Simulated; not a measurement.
# GdAg (210): surface energy and levels, part 3 of 3

Aim: for GdAg, cut the (210) surface, relax it and get its surface energy and levels.

DFT PBE, scalar-relativistic, plane waves, PAW.

## (6) All atoms of the slab relaxed

Contents of input.yaml:

```yaml
crystal:
  lattice:
    - [3.6859178953, 0.0, 0.0]
    - [0.0, 8.2419629734, 0.0]
    - [0.0, 0.0, 26.5387481628]
  atoms:
    - { symbol: Ag, position: [0.5, 0.7, 0.2826056434] }
    - { symbol: Gd, position: [0.0, 0.4, 0.3136619801], spin: 7.68 }
    - { symbol: Ag, position: [0.5, 0.1, 0.3447183167] }
    - { symbol: Gd, position: [0.0, 0.8, 0.3757746534], spin: 7.68 }
    - { symbol: Ag, position: [0.5, 0.5, 0.40683099] }
    - { symbol: Gd, position: [0.0, 0.2, 0.4378873267], spin: 7.68 }
    - { symbol: Ag, position: [0.5, 0.9, 0.4689436633] }
    - { symbol: Gd, position: [0.0, 0.6, 0.5], spin: 7.68 }
    - { symbol: Ag, position: [0.5, 0.3, 0.5310563367] }
    - { symbol: Gd, position: [0.0, 0.0, 0.5621126733], spin: 7.68 }
    - { symbol: Ag, position: [0.5, 0.7, 0.59316901] }
    - { symbol: Gd, position: [0.0, 0.4, 0.6242253466], spin: 7.68 }
    - { symbol: Ag, position: [0.5, 0.1, 0.6552816833] }
    - { symbol: Gd, position: [0.0, 0.8, 0.6863380199], spin: 7.68 }
    - { symbol: Ag, position: [0.5, 0.5, 0.7173943566] }
basis:
  ecutwfc: 420
kpoints:
  mp_grid: { grid: [9, 5, 1] }
hamiltonian:
  xc: pbe
scf:
  occupations: { method: gaussian, width: 0.1 }
  lower_state_search: "off"
output:
  forces: true
  eigenvalues: true
  populations: true
  write_density: true
  write_potential: true
  elf: true
  volumetric_format: npy
magnetization:
  spin_polarized: true
relax:
  adjacent_minimum: "off"
  f_tol: 0.02
  max_steps: 60
efield:
  axis: 3
  dipole_correction: true
  ramp_width: 0.04
checkpoint:
  read: start.run
  write: ck
  compress: false
  write_wavefunctions: false
  write_every: 100000
```

Run with:

```sh
$ dft run input.yaml --threads 8 --pin off --max-ram 14336MiB --backend cpu --events-out ev --progress --plain --runs-dir out
```

The program printed:

```text
Warning: RAYON_NUM_THREADS=8 ignored (pool sized by the plan → 8); use --threads N
Gd: projections on atomic orbitals take those of the free atom [Kr 4d10] 4f7 5s2 5p6 5d1 6s2, of charge +0.00 (hamiltonian.pseudopotentials.projection_atoms); the dataset's partial waves leave at most 2.5e-4 of an orbital's norm unspanned inside its sphere
[... 9 set-up lines as earlier in the session ...]
Crystal: 15 atoms, lattice volume = 806.226 Å³
Basis set: ecut = 420 eV, 15723 PW (Γ), exchange–correlation on 50×120×360 points (8 copies of the dense FFT grid, shifted against one another)
Bands: 200, of which v1, the nominal top of the filled ones, is band 139 counted from 1 (138 counted from 0)
[... 1 set-up line as earlier in the session ...]
k-points: 15 of 45 (time reversal used)
[... 5 set-up lines as earlier in the session ...]
Initial density: read from a saved state, or passed on in memory by an earlier SCF of this step, an earlier step, the calling program or the single point that the run made first
Stability of the state it starts from, as read at its close in the collinear treatment: not read negative (Ritz values of 1 − χ₀K, real part plus size of imaginary part, from 0.73 to 0.85, by its mixing steps under the symmetry group of the SCF that read it); its run was given moments
Starting moments: Σ|m| = 53.76 μB on 7 of 15 sites; this step starts from the density that it was given
[... 2 set-up lines as earlier in the session ...]
iter 1 solved again at ethr=2.04e-7 eV; its pass at ethr=3.10e-3 eV (dr2=5.66e-4 eV) is discarded
SCF iter   1: F=—  HF=-126050.809759 eV  |F-HF|=—  |Δ(HF+E_count)|=         —  Δρ=4.02e-6 (↑1.05e-6 ↓4.02e-6)  dr2=1.58e-7  dr2_m=3.47e-8  M=50.568 μB ∫|m|=50.628 μB  β_m=1.20  ethr=2.04e-7  p=0.000 e·Å  D=3.17e-9 V/Å  ΔV_dip=-0.00 eV  dr2_dipole=8.57e-9  V_vac-E_F(+/−)=3.53/3.53 eV  ⟨swp⟩=4.0  Hψ=41828  notcnv=0
efield: sawtooth ramp at fractional position 0.9800 (handed on by an earlier solve), width 0.0400; the density the first Hamiltonian is built on has a dipole p = 0.000 e·Å; the dipole correction subtracts the counter field D = 3.17e-9 V/Å, which shifts the + side's vacuum level by -0.00 eV against the − side's; the planar-averaged density in the ramp window peaks in size at 4.3e-7 e/Å³
eigensolver tolerance schedule: the retry pair's looser diagonalisation over-reported the residual by 3582.40 of it (diagonalisation noise at 0.31 of the residual, at the tolerance the schedule requests for it); recorded, not acted on — ethr = c·dr2/N_el stays at c = 1.0e-1
preconditioner: auto → LDOS  [metal: Δε(μ)=0.005 eV  Ē_g=9.580 eV  σ=0.100 eV  W_gap=0.03  n_scr=156 (ndim 8)  ℏωp=18.5 eV  f_vac=0.494  D(μ)=20.34/eV (n_scr^D=136)]
spin=Collinear: LDOS preconditioning applied to the charge; magnetization (m = ρ↑ − ρ↓) channel mixes plain (no charge-response kernel on spin).
SCF iter   2: F=—  HF=-126050.809017 eV  |F-HF|=—  |Δ(HF+E_count)|=   7.42e-4  Δρ=3.10e-6 (↑2.58e-6 ↓3.10e-6)  dr2=1.34e-8  dr2_m=5.73e-8  M=50.569 μB ∫|m|=50.629 μB  β_m=0.23  ethr=3.60e-11  p=-0.000 e·Å  D=-2.36e-8 V/Å  ΔV_dip=0.00 eV  dr2_dipole=1.64e-9  V_vac-E_F(+/−)=3.53/3.53 eV  ⟨swp⟩=13.9  Hψ=52405  notcnv=0
density mixer auto → msr1: a metal under ldos (density of states about μ 3.20 of a free-electron gas's, 156 screened modes)
SCF iter   3: F=-126050.809017 eV  HF=-126050.809017 eV  |F-HF|=7.67e-9  |Δ(HF+E_count)|=   4.77e-9  Δρ=1.54e-6 (↑1.54e-6 ↓1.15e-6)  dr2=1.14e-8  dr2_m=1.25e-8  M=50.569 μB ∫|m|=50.629 μB  ethr=4.82e-12  p=-0.000 e·Å  D=-1.19e-8 V/Å  ΔV_dip=0.00 eV  dr2_dipole=2.09e-9  V_vac-E_F(+/−)=3.53/3.53 eV  ⟨swp⟩=6.2  Hψ=31994  notcnv=0
SCF 1 converged in 3 iterations: F = -126050.809017 eV  dr2 = 1.14e-8
relax step   1: F+E_penalty+E_count = -126050.80901656 eV  Δ(F+E_penalty+E_count) = +0.000e0 eV  max|allowed force component| = 2.650e-1 eV/Å  Δτ_max = 0.0000 Å  (3 SCF iters, accepted)
[... 21 lines left out ...]
relax step   2: F+E_penalty+E_count = -126050.87341225 eV  Δ(F+E_penalty+E_count) = -6.440e-2 eV  max|allowed force component| = 5.718e-2 eV/Å  Δτ_max = 0.1041 Å  (13 SCF iters, dr2 threshold 4.39e-6 eV, accepted)
[... 19 lines left out ...]
relax step   3: F+E_penalty+E_count = -126050.88200526 eV  Δ(F+E_penalty+E_count) = -8.593e-3 eV  max|allowed force component| = 3.426e-2 eV/Å  Δτ_max = 0.0453 Å  (14 SCF iters, accepted)
[... 23 lines left out ...]
relax step   4: F+E_penalty+E_count = -126050.88779991 eV  Δ(F+E_penalty+E_count) = -5.795e-3 eV  max|allowed force component| = 8.349e-2 eV/Å  Δτ_max = 0.0710 Å  (17 SCF iters, accepted)
[... 20 lines left out ...]
relax step   5: F+E_penalty+E_count = -126050.89655067 eV  Δ(F+E_penalty+E_count) = -8.751e-3 eV  max|allowed force component| = 3.055e-2 eV/Å  Δτ_max = 0.0857 Å  (14 SCF iters, dr2 threshold 2.50e-6 eV, accepted)
[... 20 lines left out ...]
relax step   6: F+E_penalty+E_count = -126050.89869231 eV  Δ(F+E_penalty+E_count) = -2.142e-3 eV  max|allowed force component| = 8.829e-3 eV/Å  Δτ_max = 0.0713 Å  (15 SCF iters, accepted)
WARN: The output density's exchange-correlation potential varies sharply where the density is thin. Do not read a vacuum level from v_tot or v_xc, or from such a field of the output density. On a cell that repeats whose density bears no net charge and no dipole along the vacuum's axis use v_es (v_loc + v_h of the components); under efield.dipole_correction with no amplitude use v_es + v_field, which holds any external_charges[].barrier, or the levels of the report's work_function block, which leave it out; under a non-zero efield.amplitude the vacuum is tilted and has no level; on a cell that repeats and bears such a dipole with no correction it is tilted too, and efield.dipole_correction with no amplitude gives each side of its ramp a level where efield: is served; in a cell that repeats whose density bears a net charge (total_charge, or a fill off its count) it is curved and has none; of a slab under crystal.periodic whose density bears no net charge use v_es, which has a level on each side, short of where the two are joined; of another it falls or rises all the way out and has none; of a slab beside external_charges read slab_vacuum_level instead, which it has where they leave it neutral. The grid or the basis barely resolves most such structure, and the values can differ between equally converged runs; as a rule a tighter scf.convergence.dr2_threshold does not remove it. Where the density itself ripples (under the LDA too) a higher basis.ecutwfc lessens it. The files hold the spikes' plane waves up to the density's cutoff. Files: v_tot_of_output_density and the like, and their columns of v_z.tsv (output.write_potential); v_xc_of_output_density and the like, and their columns of v_comp_z.tsv (output.write_potential_components). Measured: with its Gaussian average of σ = 0.25 Å subtracted twice, the exchange-correlation potential is over 0.1 eV at 1186 of the grid points where the equally averaged density (valence and model cores) is under 1e-3 e/Å³, and 2.41 eV at the most among them, at an averaged density of 4.8e-8 e/Å³. The input density's (outcome.potential() and, of a run that writes arrays, v_tot and v_xc) is over 0.1 eV, so measured, at 102 points of its own thin density, 0.349 eV at the most. See output.write_potential in the manual, Limitations
SCF converged after 15 iterations
Magnetization: 50.6359 μB (164.3179 up, 113.6821 down)
Absolute magnetization: 50.7164 μB (∫|ρ↑−ρ↓|, with the PAW one-centre terms)
Spin contamination: 0.1232 ħ² per cell (⟨S²⟩ above its minimum at these occupations)
Per-site moments (μB) at R_I (Å): [(0.016966335090739942, 1.2831884304643635), (7.015498850768947, 1.2847384450366943), (0.011482235328131621, 1.2637623046014632), (6.9724808680734025, 1.2831884304643635), (0.023447348733816622, 1.3104176943126942), (6.978518372363648, 1.2637623046014632), (0.015746005369588874, 1.302173503481724), (6.977892077009353, 1.3065704178907183), (0.015746027208625262, 1.3021736249661806), (6.978517694305609, 1.263762328064227), (0.02344733902274655, 1.3104176220158912), (6.972480971264514, 1.2831884849185125), (0.011482231882072603, 1.263762328064227), (7.01549870503631, 1.2847383645103236), (0.01696634575019611, 1.2831884849185125)]
Free energy (F): -126050.898692 eV
Harris-Foulkes:  -126050.898692 eV  (|F-HF|=3.27e-8)
Internal energy: -126050.800956 eV  (E = F + TS)
E sigma→0 (E₀):  -126050.849824 eV
Entropy (-TS):   -0.097736 eV (-6.516 meV/atom)
Fermi energy:    4.693105 eV
Dipole field:    D = -0.000000 V/Å  (p = -0.000002 e·Å, saw-weighted, corrected)
Work function:   Φ+ = 3.5458 eV   Φ− = 3.5458 eV
Levels:          The Fermi level and band energies are counted from a zero that moves with the ramp; work functions are not
--- Per-component energies (eV) ---
  E_band       = -5053.280827
  E_kinetic    = 7013.113970
  E_local      = -334165.578491  (includes V_loc(G=0)·N_el)
  E_nonlocal   = 2683.255262
  E_hartree    = 163541.557934
  E_xc         = -3101.560423
  E_vxc        = -3635.677291  (∫ρ·V_xc dr)
  E_paw        = -76370.255559  (= ΣΔE_a)
  E_vpaw       = -4031.517597  (= ΣTr[D̂ρ^β])
  E_aug_tail   = 0.002473  (compensation charges beyond the density's cutoff)
  E_efield     = 0.000000  (sawtooth field / dipole correction)
  E_vefield    = 0.000000  (∫n·V_field dr)
  E_ewald      = 114348.663876
  E_smearing   = -0.097736  (= −TS)
  E_closure    = 0.000000  (closes the sum)
  Σ components = -126050.898692   (vs F -126050.898692, Δ=0.00e0)
--- Forces (eV/Å), atoms counted from 1 ---
  atom   1  Ag     0.00000000     0.00102641     0.00194206
  atom   2  Gd     0.00000000     0.00076384     0.00201680
  atom   3  Ag     0.00000000    -0.00652903    -0.00453207
  atom   4  Gd     0.00000000    -0.00793633    -0.00420732
  atom   5  Ag     0.00000000     0.00024759     0.00311461
  atom   6  Gd     0.00000000     0.00882863    -0.00712946
  atom   7  Ag     0.00000000    -0.00146827     0.00074463
  atom   8  Gd     0.00000000    -0.00000091    -0.00000058
  atom   9  Ag     0.00000000     0.00146820    -0.00074446
  atom  10  Gd     0.00000000    -0.00882667     0.00713008
  atom  11  Ag     0.00000000    -0.00024772    -0.00311468
  atom  12  Gd     0.00000000     0.00793519     0.00420694
  atom  13  Ag     0.00000000     0.00652909     0.00453164
  atom  14  Gd     0.00000000    -0.00076362    -0.00201623
  atom  15  Ag     0.00000000    -0.00102675    -0.00194203
  max |Σ_I F_I| component: 3.26e-7 eV/Å
--- Band table (eV; the first three rows and the last of 30) ---
  k-point 0 ↑: bands = ["-87.7662", "-87.7662", "-87.7251", "-87.7251", "-87.6947", "-87.6947", "-87.4896", "-87.4896", "-51.2449", "-51.2449", "-51.2253", "-51.2252", "-51.1932", "-51.1932", "-51.1813", "-51.1806", "-51.1740", "-51.1740", "-51.1717", "-51.1717", "-51.1577", "-51.1577", "-51.1396", "-51.1396", "-51.1393", "-51.1393", "-50.9894", "-50.9894", "-50.9641", "-50.9641", "-50.9322", "-50.9322", "-40.9558", "-40.9557", "-40.7707", "-40.7705", "-40.6793", "-40.6657", "-40.6585", "-18.5109", "-18.5039", "-18.4432", "-18.4367", "-18.2915", "-18.2653", "-18.2430", "-18.2323", "-18.2323", "-18.2172", "-18.2074", "-18.1825", "-18.0809", "-18.0750", "-18.0553", "-18.0547", "-18.0142", "-17.9950", "-17.9770", "-17.9542", "-17.9486", "-1.3317", "-0.7439", "-0.6710", "-0.6424", "-0.6289", "-0.5629", "-0.5614", "-0.5474", "-0.5330", "-0.5180", "-0.5098", "-0.4801", "-0.4281", "-0.3947", "-0.3903", "-0.3875", "-0.3826", "-0.3722", "-0.3111", "-0.3008", "-0.2977", "-0.2833", "-0.2824", "-0.2788", "-0.2788", "-0.2653", "-0.2445", "-0.2413", "-0.2375", "-0.2279", "-0.2241", "-0.2174", "-0.2017", "-0.1996", "-0.1888", "-0.1841", "-0.1682", "-0.1623", "-0.1610", "-0.1401", "-0.1342", "-0.1319", "-0.1142", "-0.1130", "-0.1051", "-0.1033", "-0.1021", "-0.1017", "-0.0854", "-0.0719", "-0.0637", "-0.0636", "-0.0412", "-0.0395", "-0.0395", "-0.0334", "-0.0165", "-0.0095", "-0.0031", "0.0022", "0.0071", "0.0073", "0.0244", "0.0265", "0.0271", "0.0530", "0.0636", "0.0905", "0.0963", "0.1140", "0.1186", "0.1250", "0.1347", "0.1374", "0.1516", "0.1579", "0.1610", "0.1884", "0.2100", "0.2205", "0.2310", "0.2530", "0.2583", "0.2754", "0.2893", "0.3024", "0.3073", "0.3227", "0.3413", "0.3816", "0.4387", "0.8273", "1.4808", "1.6177", "1.9275", "2.0301", "2.3438", "2.7220", "3.2119", "3.6381", "3.7097", "4.1712", "4.6512", "4.6863", "4.8784", "4.9334", "4.9474", "5.0783", "5.0796", "5.1100", "5.2836", "5.4831", "5.5207", "5.7590", "5.8791", "6.0925", "6.2074", "6.3855", "6.4737", "6.5034", "6.6921", "6.7461", "6.7580", "7.0913", "7.2348", "7.6097", "7.7486", "7.7957", "7.8563", "7.8739", "8.1224", "8.1403", "8.2329", "8.3478", "8.4108", "8.4562", "8.6695", "8.7254", "9.2704", "9.3006"]
[... 3 lines left out ...]
--- Relaxed structure (6 steps of the walk, 6 accepted, 0 SCFs on fresh bases) ---
  F+E_penalty+E_count = -126050.89869231 eV   max|allowed force component| = 8.829e-3 eV/Å
  atoms:
    - { symbol: Ag, position: [0.5, 0.6717186406386726, 0.28606269171159027] }
    - { symbol: Gd, position: [0.0, 0.3836080916962443, 0.31679071093216926] }
    - { symbol: Ag, position: [0.5, 0.1030719889006674, 0.3545223851351618] }
    - { symbol: Gd, position: [0.0, 0.8000445924880327, 0.3716709161806602] }
    - { symbol: Ag, position: [0.5, 0.5005701225380393, 0.4072722436027212] }
    - { symbol: Gd, position: [0.0, 0.20221579763668598, 0.44144850598701435] }
    - { symbol: Ag, position: [0.5, 0.8903712275545125, 0.4640814182810975] }
    - { symbol: Gd, position: [0.0, 0.600000001618627, 0.500000005597462] }
    - { symbol: Ag, position: [0.5, 0.3096287383861979, 0.5359185814596549] }
    - { symbol: Gd, position: [0.0, -0.0022158632729814445, 0.5585514845088254] }
    - { symbol: Ag, position: [0.5, 0.6994298684833489, 0.5927277630538101] }
    - { symbol: Gd, position: [0.0, 0.3999554208033964, 0.628329093380435] }
    - { symbol: Ag, position: [0.5, 0.09692800384180272, 0.6454776017850022] }
    - { symbol: Gd, position: [0.0, 0.8163919354343588, 0.6832092824854263] }
    - { symbol: Ag, position: [0.5, 0.5282814332523944, 0.7139373158989688] }
--- Löwdin populations: 15 sites ---
  site symbol       q [e]    m [muB]
     0     Ag     18.9097    -0.0023
     1     Gd     17.9792     7.3656
     2     Ag     18.7782    -0.0051
     3     Gd     18.1117     7.1766
     4     Ag     18.6861    -0.0125
     5     Gd     18.1561     7.1899
     6     Ag     18.6861    -0.0092
     7     Gd     18.1483     7.1606
     8     Ag     18.6861    -0.0092
     9     Gd     18.1561     7.1899
    10     Ag     18.6861    -0.0125
    11     Gd     18.1117     7.1766
    12     Ag     18.7782    -0.0051
    13     Gd     17.9792     7.3656
    14     Ag     18.9097    -0.0023
  spilling = 0.004451 (of n_electrons = 278.000000)
```

It took 27 min on 8 threads of Arm Neoverse N1, shared host; peak memory 7.4 GiB.

The steps of the relaxation:

```csv
step,E - E(step 1) (eV/cell),largest force component (eV/Å)
1,0.0000,0.2650
2,-0.0644,0.0572
3,-0.0730,0.0343
4,-0.0788,0.0835
5,-0.0875,0.0305
6,-0.0897,0.0088
```

Step 1 is the start.

Read from this run: work function 3.55 eV.

Plane-averaged electrostatic potential energy of an electron across the slab, counted from the Fermi level:

(z (Å), V (eV)): (1.77, 3.55), (2.36, 3.55), (2.65, 3.55), (3.24, 3.54), (3.54, 3.54), (4.13, 3.54), (4.72, 3.53), (5.01, 3.51), (5.60, 3.41), (5.90, 3.29), (6.49, 2.53), (7.08, -0.38), (7.37, -2.18), (7.96, -5.16), (8.26, -5.41), (8.85, -6.18), (9.14, -7.09), (9.73, -7.36), (10.32, -5.95), (10.62, -5.21), (11.21, -5.60), (11.50, -6.11), (12.09, -6.92), (12.68, -6.16), (12.97, -5.56), (13.56, -5.56), (13.86, -6.16), (14.45, -6.92), (15.04, -6.11), (15.33, -5.60), (15.92, -5.21), (16.22, -5.95), (16.81, -7.36), (17.40, -7.09), (17.69, -6.18), (18.28, -5.41), (18.58, -5.16), (19.17, -2.18), (19.46, -0.38), (20.05, 2.53), (20.64, 3.29), (20.94, 3.41), (21.53, 3.51), (21.82, 3.53), (22.41, 3.54), (23.00, 3.54), (23.30, 3.54), (23.88, 3.55), (24.18, 3.55), (24.77, 3.55)

Site by site:

| atom | moment in the atom's sphere (μB) | Löwdin electrons |
| --- | --- | --- |
| Ag1 | 0.02 | 18.91 |
| Gd2 | 7.02 | 17.98 |
| Ag3 | 0.01 | 18.78 |
| Gd4 | 6.97 | 18.11 |
| Ag5 | 0.02 | 18.69 |
| Gd6 | 6.98 | 18.16 |
| Ag7 | 0.02 | 18.69 |
| Gd8 | 6.98 | 18.15 |
| Ag9 | 0.02 | 18.69 |
| Gd10 | 6.98 | 18.16 |
| Ag11 | 0.02 | 18.69 |
| Gd12 | 6.97 | 18.11 |
| Ag13 | 0.01 | 18.78 |
| Gd14 | 7.02 | 17.98 |
| Ag15 | 0.02 | 18.91 |

The Löwdin counts miss 1.24 of the 278 electrons, which the atomic orbitals do not span, so they are no charges.

Density in a lattice plane of the grid's cell (edges 8.24 and 26.54 Å, at 0.500 of the third edge), which holds Ag.

Values in e/Å³, 12 rows by 6 columns:
```
 0.00  0.00  0.00  0.00  0.00  0.00
 0.00  0.00  0.00  0.00  0.00  0.00
 0.01  0.00  0.02  0.75  0.10  0.02
 0.74  1.96  0.09  0.26  0.12  0.10
 0.10  0.14  0.26  0.12 12.37  0.36
 0.21  0.14  0.83  0.10  0.09  0.52
 0.15  0.11  0.17 16.06  0.17  0.21
 0.58  2.42  0.10  0.11  0.27  0.09
 0.00  0.01  0.02  0.06  0.88  0.05
 0.00  0.00  0.00  0.00  0.00  0.00
 0.00  0.00  0.00  0.00  0.00  0.00
 0.00  0.00  0.00  0.00  0.00  0.00
```
Columns run along the first of these edges and rows up along the second, over one cell in 6 and 12 even steps from the bottom left corner. Atoms in the plane (fractional): Ag at (0.67, 0.29), Ag at (0.10, 0.35), Ag at (0.50, 0.41), Ag at (0.89, 0.46), Ag at (0.31, 0.54), Ag at (0.70, 0.59), Ag at (0.10, 0.65), Ag at (0.53, 0.71).

ELF in the same plane.

Values, 12 rows by 6 columns:
```
0.00 0.00 0.00 0.00 0.00 0.00
0.00 0.00 0.01 0.03 0.02 0.01
0.32 0.06 0.15 0.32 0.25 0.43
0.30 0.42 0.29 0.27 0.27 0.20
0.22 0.28 0.26 0.32 0.69 0.23
0.25 0.29 0.30 0.29 0.17 0.26
0.26 0.26 0.27 0.77 0.25 0.27
0.28 0.44 0.27 0.27 0.25 0.29
0.04 0.26 0.42 0.31 0.33 0.17
0.00 0.00 0.01 0.02 0.03 0.01
0.00 0.00 0.00 0.00 0.00 0.00
0.00 0.00 0.00 0.00 0.00 0.00
```
Columns run along the first of these edges and rows up along the second, over one cell in 6 and 12 even steps from the bottom left corner. Atoms in the plane (fractional): Ag at (0.67, 0.29), Ag at (0.10, 0.35), Ag at (0.50, 0.41), Ag at (0.89, 0.46), Ag at (0.31, 0.54), Ag at (0.70, 0.59), Ag at (0.10, 0.65), Ag at (0.53, 0.71).

Both are smooth fields of the valence electrons: close to the nuclei they are not physical.

Spin density (up less down) in a lattice plane of the grid's cell (edges 8.24 and 26.54 Å, at 0.500 of the third edge), which holds Ag.

Ten even steps from '0' (0.00 e/Å³) to '9' (0.03 e/Å³):
```
00000000
00000000
00000000
00000000
10013133
31111069
00242132
10031160
41330112
01003510
03411102
01103022
11032144
11592301
01242120
00000000
00000000
00000000
00000000
00000000
```
Columns run along the first of these edges and rows up along the second, over one cell in 8 and 20 even steps from the bottom left corner. Atoms in the plane (fractional): Ag at (0.67, 0.29), Ag at (0.10, 0.35), Ag at (0.50, 0.41), Ag at (0.89, 0.46), Ag at (0.31, 0.54), Ag at (0.70, 0.59), Ag at (0.10, 0.65), Ag at (0.53, 0.71).

The highest ELF values outside the cores: 0.50 outside the outer layer, 2.3 Å from Gd.

## (7) Surface energy and levels of (210)

|  | as cut | relaxed |
| --- | --- | --- |
| work function | 3.53 eV | 3.55 eV |
| dipole along +c (e·Å/cell) | 0.000 | 0.000 |

How the layers moved (bottom to top):

| plane | atoms | spacing to the next, as cut (Å) | relaxed (Å) | change (%) | rumpling (Å) |
| --- | --- | --- | --- | --- | --- |
| 1 | Ag | 0.824 | 0.815 | -1.1 | 0.000 |
| 2 | Gd | 0.824 | 1.001 | +21.5 | 0.000 |
| 3 | Ag | 0.824 | 0.455 | -44.8 | 0.000 |
| 4 | Gd | 0.824 | 0.945 | +14.6 | 0.000 |
| 5 | Ag | 0.824 | 0.907 | +10.0 | 0.000 |
| 6 | Gd | 0.824 | 0.601 | -27.1 | 0.000 |
| 7 | Ag | 0.824 | 0.953 | +15.7 | 0.000 |
| 8 | Gd | 0.824 | 0.953 | +15.7 | 0.000 |
| 9 | Ag | 0.824 | 0.601 | -27.1 | 0.000 |
| 10 | Gd | 0.824 | 0.907 | +10.0 | 0.000 |
| 11 | Ag | 0.824 | 0.945 | +14.6 | 0.000 |
| 12 | Gd | 0.824 | 0.455 | -44.8 | 0.000 |
| 13 | Ag | 0.824 | 1.001 | +21.5 | 0.000 |
| 14 | Gd | 0.824 | 0.815 | -1.1 | 0.000 |
| 15 | Ag |  |  |  | 0.000 |

## (8) Outcome

The summary covers parts 1 to 3.

```
                                quantity               value
          slab (210), cut with Ag on top  not stoichiometric
work function, (210), cut with Ag on top             3.55 eV
```

On (210) the top spacing contracts by 1.1 %, and relaxation gains 0.024 J/m² a face. Another spacing, gap 12 from the bottom, changes more, by -44.8 %. The slab's composition (Gd7Ag8) differs from the bulk's, so its surface energy depends on the chemical potentials and is not given. Inner planes relax by over 3 % too, so the slab is too thin to hold a bulk-like region. The magnetic state reached may not be the lowest one. Spin-orbit coupling is left out for Gd.

The f states of Gd carry no Hubbard term here. Semilocal functionals then tend to put f levels too near the Fermi level, which can shrink gaps and shift charge.
